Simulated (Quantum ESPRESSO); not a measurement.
# TiSe (Pm-3m) in Quantum ESPRESSO: notebook

Runs on TiSe. Level: LDA. Tasks: phonons.

All numbers are computed with Quantum ESPRESSO 7.5; they aren't measurements. Logs are shortened: lines on timing, memory, paths and dates and some standing lists are left out, and cuts for length are marked.

**1. The structure**

The structure is cubic, space group Pm-3m (No. 221). The conventional cell has a = 3.403 Å, b = 3.403 Å, c = 3.403 Å, α = 90.00°, β = 90.00°, γ = 90.00°. Ti (site symmetry m-3m) has 8 Se at 2.95 Å as nearest neighbours. Se (site symmetry m-3m) has 8 Ti at 2.95 Å as nearest neighbours.

The cell comes from a database or a generator and needn't be the stable form of this composition.

**2. Phonons, LDA**

File pw.in:

```
&CONTROL
  calculation = 'scf'
  prefix = 'pwscf'
  outdir = './tmp'
  pseudo_dir = './pseudo'
  tprnfor = .true.
  tstress = .true.
  disk_io = 'low'
/
&SYSTEM
  ibrav = 0
  nat = 2
  ntyp = 2
  ecutwfc = 45
  ecutrho = 360
  nbnd = 15
  occupations = 'smearing'
  smearing = 'mv'
  degauss = 0.01469973
/
&ELECTRONS
  conv_thr = 4d-10
  electron_maxstep = 120
  mixing_beta = 0.5
/
ATOMIC_SPECIES
Ti    47.8670 ti_lda_v1.4.uspp.F.UPF
Se    78.9710 se_lda_v1.uspp.F.UPF
CELL_PARAMETERS angstrom
   3.4034008100    0.0000000000    0.0000000000
   0.0000000000    3.4034008100    0.0000000000
   0.0000000000    0.0000000000    3.4034008100
ATOMIC_POSITIONS crystal
Ti     0.0000000000    0.0000000000    0.0000000000
Se     0.5000000000    0.5000000000    0.5000000000
K_POINTS automatic
8 8 8 0 0 0
```

File relax.in:

```
&CONTROL
  calculation = 'vc-relax'
  prefix = 'pwscf'
  outdir = './tmp'
  pseudo_dir = './pseudo'
  tprnfor = .true.
  tstress = .true.
  disk_io = 'low'
  nstep = 40
  forc_conv_thr = 0.0001
  etot_conv_thr = 1d-06
/
&SYSTEM
  ibrav = 0
  nat = 2
  ntyp = 2
  ecutwfc = 45
  ecutrho = 360
  nbnd = 15
  occupations = 'smearing'
  smearing = 'mv'
  degauss = 0.01469973
/
&ELECTRONS
  conv_thr = 4d-10
  electron_maxstep = 120
  mixing_beta = 0.5
/
&IONS
  ion_dynamics = 'bfgs'
/
&CELL
  cell_dynamics = 'bfgs'
  press = 0
  press_conv_thr = 0.2
/
ATOMIC_SPECIES
Ti    47.8670 ti_lda_v1.4.uspp.F.UPF
Se    78.9710 se_lda_v1.uspp.F.UPF
CELL_PARAMETERS angstrom
   3.4034008100    0.0000000000    0.0000000000
   0.0000000000    3.4034008100    0.0000000000
   0.0000000000    0.0000000000    3.4034008100
ATOMIC_POSITIONS crystal
Ti     0.0000000000    0.0000000000    0.0000000000
Se     0.5000000000    0.5000000000    0.5000000000
K_POINTS automatic
8 8 8 0 0 0
```

File scf2.in:

```
&CONTROL
  calculation = 'scf'
  prefix = 'pwscf'
  outdir = './tmp'
  pseudo_dir = './pseudo'
  tprnfor = .true.
  tstress = .true.
  disk_io = 'low'
/
&SYSTEM
  ibrav = 0
  nat = 2
  ntyp = 2
  ecutwfc = 45
  ecutrho = 360
  nbnd = 15
  occupations = 'smearing'
  smearing = 'mv'
  degauss = 0.01469973
/
&ELECTRONS
  conv_thr = 1d-13
  electron_maxstep = 120
  mixing_beta = 0.5
  startingpot = 'file'
  startingwfc = 'file'
/
ATOMIC_SPECIES
Ti    47.8670 ti_lda_v1.4.uspp.F.UPF
Se    78.9710 se_lda_v1.uspp.F.UPF
CELL_PARAMETERS angstrom
   3.1261558158    0.0000000000    0.0000000000
   0.0000000000    3.1261558158    0.0000000000
   0.0000000000    0.0000000000    3.1261558158
ATOMIC_POSITIONS crystal
Ti     0.0000000000    0.0000000000    0.0000000000
Se     0.5000000000    0.5000000000    0.5000000000
K_POINTS automatic
8 8 8 0 0 0
```

File ph.in:

```
phonons of TiSe
&INPUTPH
  prefix = 'pwscf'
  outdir = './tmp'
  tr2_ph = 1d-16
  fildyn = 'dyn'
  niter_ph = 60
  alpha_mix(1) = 0.4
/
0.0000000000 0.0000000000 0.0000000000
```

File dynmat.in:

```
&INPUT
  fildyn = 'dyn'
  asr = 'crystal'
  filout = 'dynmat.disp'
  fileig = 'dynmat.eig'
/
```

Potentials or basis: GBRV 1.5 LDA.

The run is started by

```bash
$ OMP_NUM_THREADS=1 pw.x -in pw.in > pw.out
$ OMP_NUM_THREADS=1 pw.x -in relax.in > relax.out
$ OMP_NUM_THREADS=1 pw.x -in scf2.in > scf2.out
$ OMP_NUM_THREADS=1 ph.x -in ph.in > ph.out
$ OMP_NUM_THREADS=1 dynmat.x -in dynmat.in > dynmat.out
```

pw.out:

```text
This program is part of the open-source Quantum ESPRESSO suite
     for quantum simulation of materials; please cite
[... 9 lines left out ...]
     --------------------
     sticks:   dense  smooth     PW     G-vecs:    dense   smooth      PW
     Sum        1201     593    185                30839    10827    1935

     Using Slab Decomposition

     bravais-lattice index     =            0
     lattice parameter (alat)  =       6.4315  a.u.
     unit-cell volume          =     266.0332 (a.u.)^3
     number of atoms/cell      =            2
     number of atomic types    =            2
     number of electrons       =        18.00
     number of Kohn-Sham states=           15
     kinetic-energy cutoff     =      45.0000  Ry
     charge density cutoff     =     360.0000  Ry
     scf convergence threshold =      4.0E-10
     mixing beta               =       0.5000
     number of iterations used =            8  plain     mixing
     Exchange-correlation= SLA  PZ   NOGX NOGC
                           (   1   1   0   0   0   0   0)

     celldm(1)=   6.431495  celldm(2)=   0.000000  celldm(3)=   0.000000
     celldm(4)=   0.000000  celldm(5)=   0.000000  celldm(6)=   0.000000

     crystal axes: (cart. coord. in units of alat)
               a(1) = (   1.000000   0.000000   0.000000 )
               a(2) = (   0.000000   1.000000   0.000000 )
               a(3) = (   0.000000   0.000000   1.000000 )

     reciprocal axes: (cart. coord. in units 2 pi/alat)
               b(1) = (  1.000000  0.000000  0.000000 )
               b(2) = (  0.000000  1.000000  0.000000 )
               b(3) = (  0.000000  0.000000  1.000000 )

     PseudoPot. # 1 for Ti read from file:
     ti_lda_v1.4.uspp.F.UPF
     Pseudo is Ultrasoft + core correction, Zval = 12.0
     Generated by new atomic code, or converted to UPF format
     Using radial grid of  851 points,  6 beta functions with:
                l(1) =   0
                l(2) =   0
                l(3) =   1
                l(4) =   1
                l(5) =   2
                l(6) =   2
     Q(r) pseudized with  6 coefficients,  rinner =    1.000   1.000   1.000
                                                       1.000   1.000

     PseudoPot. # 2 for Se read from file:
     se_lda_v1.uspp.F.UPF
     Pseudo is Ultrasoft + core correction, Zval =  6.0
     Generated by new atomic code, or converted to UPF format
     Using radial grid of  877 points,  6 beta functions with:
                l(1) =   0
                l(2) =   0
                l(3) =   1
                l(4) =   1
                l(5) =   2
                l(6) =   2
     Q(r) pseudized with  8 coefficients,  rinner =    1.300   1.300   1.300
                                                       1.300   1.300

     atomic species   valence    mass     pseudopotential
     Ti               12.00    47.86700     Ti( 1.00)
     Se                6.00    78.97100     Se( 1.00)

     48 Sym. Ops., with inversion, found

   Cartesian axes

     site n.     atom                  positions (alat units)
         1        Ti     tau(   1) = (   0.0000000   0.0000000   0.0000000  )
         2        Se     tau(   2) = (   0.5000000   0.5000000   0.5000000  )

     number of k points=    35  Marzari-Vanderbilt smearing, width (Ry)=  0.0147
                       cart. coord. in units 2pi/alat
        k(    1) = (   0.0000000   0.0000000   0.0000000), wk =   0.0039062
        k(    2) = (   0.0000000   0.0000000   0.1250000), wk =   0.0234375
        k(    3) = (   0.0000000   0.0000000   0.2500000), wk =   0.0234375
        k(    4) = (   0.0000000   0.0000000   0.3750000), wk =   0.0234375
        k(    5) = (   0.0000000   0.0000000  -0.5000000), wk =   0.0117188
        k(    6) = (   0.0000000   0.1250000   0.1250000), wk =   0.0468750
[... 27 lines left out ...]
        k(   34) = (   0.3750000  -0.5000000  -0.5000000), wk =   0.0234375
        k(   35) = (  -0.5000000  -0.5000000  -0.5000000), wk =   0.0039062

     Dense  grid:    30839 G-vectors     FFT dimensions: (  40,  40,  40)

     Smooth grid:    10827 G-vectors     FFT dimensions: (  27,  27,  27)

     Check: negative core charge=   -0.000007

     Initial potential from superposition of free atoms

     starting charge      16.9999, renormalised to      18.0000

     negative rho (up, down):  7.935E-04 0.000E+00
     Starting wfcs are   14 randomized atomic wfcs +    1 random wfcs

     Self-consistent Calculation

     iteration #  1     ecut=    45.00 Ry     beta= 0.50
     Davidson diagonalization with overlap
     ethr =  1.00E-02,  avg # of iterations =  4.2

     negative rho (up, down):  7.399E-04 0.000E+00

     total energy              =    -162.45930180 Ry
     estimated scf accuracy    <       0.19032675 Ry

     iteration #  2     ecut=    45.00 Ry     beta= 0.50
     Davidson diagonalization with overlap
     ethr =  1.06E-03,  avg # of iterations =  2.8

     negative rho (up, down):  6.265E-04 0.000E+00

     total energy              =    -162.46391935 Ry
     estimated scf accuracy    <       0.26960241 Ry
[... 64 lines left out ...]
     iteration # 10     ecut=    45.00 Ry     beta= 0.50
     Davidson diagonalization with overlap
     ethr =  6.90E-12,  avg # of iterations =  4.9

     negative rho (up, down):  4.880E-04 0.000E+00

     total energy              =    -162.52230372 Ry
     estimated scf accuracy    <          7.5E-10 Ry

     iteration # 11     ecut=    45.00 Ry     beta= 0.50
     Davidson diagonalization with overlap
     ethr =  4.15E-12,  avg # of iterations =  1.0

     negative rho (up, down):  4.880E-04 0.000E+00

     End of self-consistent calculation

          k = 0.0000 0.0000 0.0000 (  1357 PWs)   bands (ev):

   -46.6390 -23.1442 -23.1442 -23.1442  -4.3370   8.8135   8.8135   8.8135
     9.1568   9.1568  11.4163  11.4163  11.4163  11.7236  18.0682

          k = 0.0000 0.0000 0.1250 (  1353 PWs)   bands (ev):

   -46.6381 -23.1563 -23.1431 -23.1431  -4.2156   7.2989   8.7098   8.7098
     9.2340   9.8581  11.4353  11.6249  11.6249  12.6229  17.8878

          k = 0.0000 0.0000 0.2500 (  1346 PWs)   bands (ev):

   -46.6360 -23.1852 -23.1405 -23.1405  -3.8934   5.4977   8.4917   8.4917
     9.4331  10.6206  11.4817  12.1487  12.1487  13.7696  17.4239

          k = 0.0000 0.0000 0.3750 (  1362 PWs)   bands (ev):

   -46.6339 -23.2141 -23.1378 -23.1378  -3.5150   4.1540   8.3038   8.3038
     9.6539  11.5093  11.5290  12.7562  12.7562  14.3405  16.9230
[... 38 lines left out ...]
   -46.6301 -23.2200 -23.1755 -23.1334  -3.0639   4.3182   6.6305   8.8058
     9.7788  11.0593  11.4693  11.9376  12.2268  14.5746  16.7482

          k = 0.0000 0.3750 0.3750 (  1350 PWs)   bands (ev):

   -46.6289 -23.2050 -23.2038 -23.1321  -2.9596   5.1709   5.5771   9.2305
     9.5809  10.7648  11.1240  11.7637  11.9115  14.0884  17.6114

          k = 0.0000 0.3750-0.5000 (  1358 PWs)   bands (ev):

   -46.6281 -23.2157 -23.2027 -23.1311  -2.8465   4.9627   5.6821   9.3367
     9.4714  10.7687  11.0482  11.3730  12.0369  13.8415  18.0032

          k = 0.0000-0.5000-0.5000 (  1356 PWs)   bands (ev):

   -46.6272 -23.2140 -23.2140 -23.1301  -2.7484   5.3157   5.3157   8.9755
    10.1075  10.6580  10.6580  10.9108  12.1333  13.6852  19.2426

          k = 0.1250 0.1250 0.1250 (  1349 PWs)   bands (ev):

   -46.6364 -23.1551 -23.1533 -23.1533  -3.9862   7.2095   7.5506   7.5506
    10.1813  10.1813  11.5447  11.6016  11.6016  14.3192  18.6125

          k = 0.1250 0.1250 0.2500 (  1351 PWs)   bands (ev):

   -46.6343 -23.1825 -23.1516 -23.1505  -3.6885   5.7281   7.5833   7.6734
     9.9761  10.7973  11.2803  11.7872  12.1856  15.2289  18.5377

          k = 0.1250 0.1250 0.3750 (  1350 PWs)   bands (ev):

   -46.6322 -23.2108 -23.1487 -23.1477  -3.3429   4.4687   7.5963   7.9754
     9.9002  11.0802  11.4779  11.8936  12.7621  15.5967  17.0869
[... 18 lines left out ...]
   -46.6293 -23.2184 -23.1743 -23.1445  -2.9759   4.4426   6.6299   8.2347
     9.9422  10.8478  11.0084  12.0239  12.7814  14.7419  17.0495

          k = 0.1250 0.3750 0.3750 (  1358 PWs)   bands (ev):

   -46.6281 -23.2036 -23.2024 -23.1431  -2.8633   5.2645   5.5767   8.3544
     9.7873  10.8090  10.8951  11.9859  12.3549  14.2009  17.3063

          k = 0.1250 0.3750-0.5000 (  1354 PWs)   bands (ev):

   -46.6273 -23.2142 -23.2013 -23.1420  -2.7474   5.0114   5.6789   8.5309
     9.5479  10.7889  10.7975  12.0759  12.2679  13.9051  17.6813

          k = 0.1250-0.5000-0.5000 (  1368 PWs)   bands (ev):

   -46.6264 -23.2125 -23.2125 -23.1410  -2.6439   5.3071   5.3071   8.6696
     9.2528  10.7876  10.7876  11.9641  12.1396  13.6772  17.9888

          k = 0.2500 0.2500 0.2500 (  1346 PWs)   bands (ev):

   -46.6302 -23.1781 -23.1747 -23.1747  -3.1689   6.2607   6.3959   6.3959
    10.4946  10.4946  11.1743  12.2414  12.2414  15.1455  17.9336

          k = 0.2500 0.2500 0.3750 (  1358 PWs)   bands (ev):

   -46.6281 -23.2032 -23.1736 -23.1716  -2.8799   5.1983   6.4265   6.9074
    10.3795  10.6637  10.9029  12.1117  12.7836  14.9094  16.5316

          k = 0.2500 0.2500-0.5000 (  1356 PWs)   bands (ev):

   -46.6273 -23.2145 -23.1723 -23.1703  -2.7464   4.7634   6.4371   7.2261
    10.3537  10.4903  10.8633  12.1351  13.0702  14.9240  15.9326

          k = 0.2500 0.3750 0.3750 (  1367 PWs)   bands (ev):

   -46.6261 -23.2001 -23.1989 -23.1696  -2.6105   5.4879   5.5729   6.8822
    10.2886  10.8353  10.9432  12.2186  12.7811  14.4345  15.9524

          k = 0.2500 0.3750-0.5000 (  1362 PWs)   bands (ev):

   -46.6253 -23.2106 -23.1980 -23.1683  -2.4866   5.1216   5.6630   6.9849
    10.1527  10.9210  11.0334  12.1763  12.9255  14.0666  15.9068

          k = 0.2500-0.5000-0.5000 (  1360 PWs)   bands (ev):

   -46.6244 -23.2089 -23.2089 -23.1671  -2.3676   5.2843   5.2843   6.9731
    10.0442  11.1937  11.1937  12.1549  12.7397  13.6108  16.0944

          k = 0.3750 0.3750 0.3750 (  1361 PWs)   bands (ev):

   -46.6241 -23.1970 -23.1955 -23.1955  -2.3207   5.5649   5.5649   5.8765
    10.8145  11.1117  11.1117  12.6646  12.6646  14.4996  15.0250

          k = 0.3750 0.3750-0.5000 (  1372 PWs)   bands (ev):

   -46.6233 -23.2069 -23.1950 -23.1941  -2.1864   5.2209   5.5604   5.8769
    10.9919  11.1882  11.5321  12.2921  13.1500  14.1282  14.3535

          k = 0.3750-0.5000-0.5000 (  1368 PWs)   bands (ev):

   -46.6224 -23.2054 -23.2054 -23.1931  -2.0466   5.2587   5.2587   5.7196
    11.2021  11.9081  11.9081  12.1703  13.0889  13.3300  14.3977

          k =-0.5000-0.5000-0.5000 (  1376 PWs)   bands (ev):

   -46.6216 -23.2039 -23.2039 -23.2039  -1.8957   5.2472   5.2472   5.2472
    12.1767  12.1767  12.7824  12.7824  13.1866  13.1866  13.1866

     the Fermi energy is    10.4728 ev

!    total energy              =    -162.52230372 Ry
     estimated scf accuracy    <          1.0E-10 Ry
     smearing contrib. (-TS)   =       0.00035474 Ry
     internal energy E=F+TS    =    -162.52265846 Ry

     The total energy is F=E-TS. E is the sum of the following terms:
     one-electron contribution =     -48.75411089 Ry
     hartree contribution      =      30.67095034 Ry
     xc contribution           =     -47.07608788 Ry
     ewald contribution        =     -97.36341003 Ry

     convergence has been achieved in  11 iterations

     negative rho (up, down):  4.880E-04 0.000E+00

     Forces acting on atoms (cartesian axes, Ry/au):

     atom    1 type  1   force =     0.00000000    0.00000000    0.00000000
     atom    2 type  2   force =     0.00000000    0.00000000    0.00000000

     Total force =     0.000000     Total SCF correction =     0.000000

     Computing stress (Cartesian axis) and pressure

     negative rho (up, down):  4.880E-04 0.000E+00
          total   stress  (Ry/bohr**3)                   (kbar)     P=     -206.11
  -0.00140108   0.00000000   0.00000000         -206.11        0.00        0.00
   0.00000000  -0.00140108   0.00000000            0.00     -206.11        0.00
   0.00000000   0.00000000  -0.00140108            0.00        0.00     -206.11

=------------------------------------------------------------------------------=
   JOB DONE.
=------------------------------------------------------------------------------=
```

Run time: 2.9 min. Hardware: 1 thread of Arm Neoverse V2, shared host; peak memory 0.15 GiB.

What came out:

- Free energy: -2211.9448 eV
- Relaxed volume: 15.28 Å³/atom
- Relaxed cell: a = 3.126 Å, b = 3.126 Å, c = 3.126 Å, α = 90.00°, β = 90.00°, γ = 90.00°
- Space group after relaxing (to 0.05 Å): Pm-3m (No. 221)
- Pressure after relaxing: 0.0 GPa
- Band gap on the k mesh: none (metal or under the smearing width)
- Highest phonon frequency at Γ: 160 cm⁻¹

Step by step:
```csv
step,energy change (eV),largest force (eV/Å),pressure (GPa),volume (Å³)
1,0.0000,0.0000,-20.61,39.42
2,-0.4545,0.0000,-15.13,35.42
3,-0.7112,0.0000,2.97,29.95
4,-0.7164,0.0000,-0.80,30.73
5,-0.7168,0.0000,-0.03,30.56
6,-0.7168,0.0000,0.00,30.55
```

Final structure:
```cif
data_structure
_symmetry_space_group_name_H-M 'P 1'
_symmetry_Int_Tables_number 1
_cell_length_a 3.1262
_cell_length_b 3.1262
_cell_length_c 3.1262
_cell_angle_alpha 90.000
_cell_angle_beta 90.000
_cell_angle_gamma 90.000
_cell_volume 30.55
loop_
_atom_site_label
_atom_site_type_symbol
_atom_site_fract_x
_atom_site_fract_y
_atom_site_fract_z
_atom_site_occupancy
Ti1 Ti 0.00000 0.00000 0.00000 1
Se1 Se 0.50000 0.50000 0.50000 1
```

Phonon frequencies in cm⁻¹ (negative: imaginary):
```tsv
q point	frequencies
(0.000, 0.000, 0.000)	-9 -9 -9 160 160 160
```

Optical modes at Γ, degenerate ones joined:
| cm⁻¹ | components | symmetry | active in |
| --- | --- | --- | --- |
| 160 | 3 | T1u | IR |

Caveat: the mesh is thin for the phonons of a metal; the volume moved by over 15 % at a fixed basis, so the end points are rough.

[end of part 1 of 4]
